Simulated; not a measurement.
# Sr2CuO3: the cost of one run

Method: DFT PBE, scalar-relativistic, plane waves, PAW.

### 1 The structure to begin with

Symmetry: Immm, No. 71, orthorhombic system. The conventional cell has a = 3.547 Å, b = 3.967 Å, c = 12.684 Å, α = 90.00°, β = 90.00°, γ = 90.00°. Sr (site symmetry mm2) is surrounded by 7 O at 2.51 to 2.66 Å. Cu (site symmetry mmm) has 4 O at 1.96 to 1.98 Å as nearest neighbours. O (site symmetry mm2) has 1 Cu at 1.96 Å and 5 Sr at 2.51 to 2.66 Å as nearest neighbours. Around O (site symmetry mmm) lie 2 Cu at 1.98 Å and 4 Sr at 2.57 Å.

As a file:

```
CELL_PARAMETERS angstrom
1.77328 -1.98383 -6.34185
-1.77328 -1.98383 -6.34185
0.00000 7.93475 0.00018
ATOMIC_POSITIONS crystal
Sr 0.35312 0.35312 0.92657
Sr 0.64688 0.64688 0.07343
Cu 0.00000 0.00000 0.25000
O 0.15490 0.15490 0.82748
O 0.84510 0.84510 0.17252
O 0.00000 0.00000 0.00000
Sr 0.35312 0.35312 0.42657
Sr 0.64688 0.64688 0.57343
Cu 0.00000 0.00000 0.75000
O 0.15490 0.15490 0.32748
O 0.84510 0.84510 0.67252
O 0.00000 0.00000 0.50000
```

An earlier run at PBE left this cell at 14.872 Å³/atom and 0.00 GPa (8×8×4 mesh).

### 2 Band edges over the zone

input.yaml

```yaml
crystal:
  lattice:
    - [1.773277062, -1.9838260023, -6.3418527652]
    - [-1.773277062, -1.9838260023, -6.3418527652]
    - [0.0, 7.9347451994, 0.0001751749]
  atoms:
    - { symbol: Sr, position: [0.3531213216, -0.6468786784, -0.0734347633] }
    - { symbol: Sr, position: [-0.3531213164, -0.3531213164, 0.0734347467] }
    - { symbol: Cu, position: [0.0, 0.0, 0.25], spin: 0.3 }
    - { symbol: O, position: [0.1548978622, -0.8451021378, -0.1725237776] }
    - { symbol: O, position: [-0.1548978479, -0.1548978479, 0.172523785] }
    - { symbol: O, position: [2.3e-09, 2.3e-09, 4.03e-08] }
    - { symbol: Sr, position: [0.3531213164, -0.6468786836, 0.4265652533] }
    - { symbol: Sr, position: [-0.3531213216, -0.3531213216, 0.5734347633] }
    - { symbol: Cu, position: [0.0, 0.0, 0.75], spin: -0.3 }
    - { symbol: O, position: [0.1548978479, -0.8451021521, 0.327476215] }
    - { symbol: O, position: [-0.1548978622, -0.1548978622, 0.6725237776] }
    - { symbol: O, position: [-2.3e-09, -2.3e-09, 0.4999999597] }
basis:
  ecutwfc: 420
  ecutrho_ratio: 4
kpoints:
  mp_grid: { grid: [8, 8, 4] }
  band_path: { path: [VBM, CBM], npoints: 2 }
hamiltonian:
  xc: pbe
scf:
  occupations: { method: gaussian, width: 0.05 }
  lower_state_search: "off"
output:
  forces: true
  stress: true
  eigenvalues: true
  populations: true
magnetization:
  spin_polarized: true
checkpoint:
  read: start.run
  write: ck
  compress: false
  write_wavefunctions: false
  write_every: 100000
```

It reads its starting density from start.run, saved by an earlier run on this cell.

The run is started by

```console
$ dft run input.yaml --threads 4 --pin off --max-ram 10240MiB --backend cpu --events-out ev --progress --plain --runs-dir out
```

**Question.** How long does this run take on 4 threads of Arm Neoverse V1, shared host, and how much memory does it need?

About 1.9 min, with a peak of 1.7 GiB.
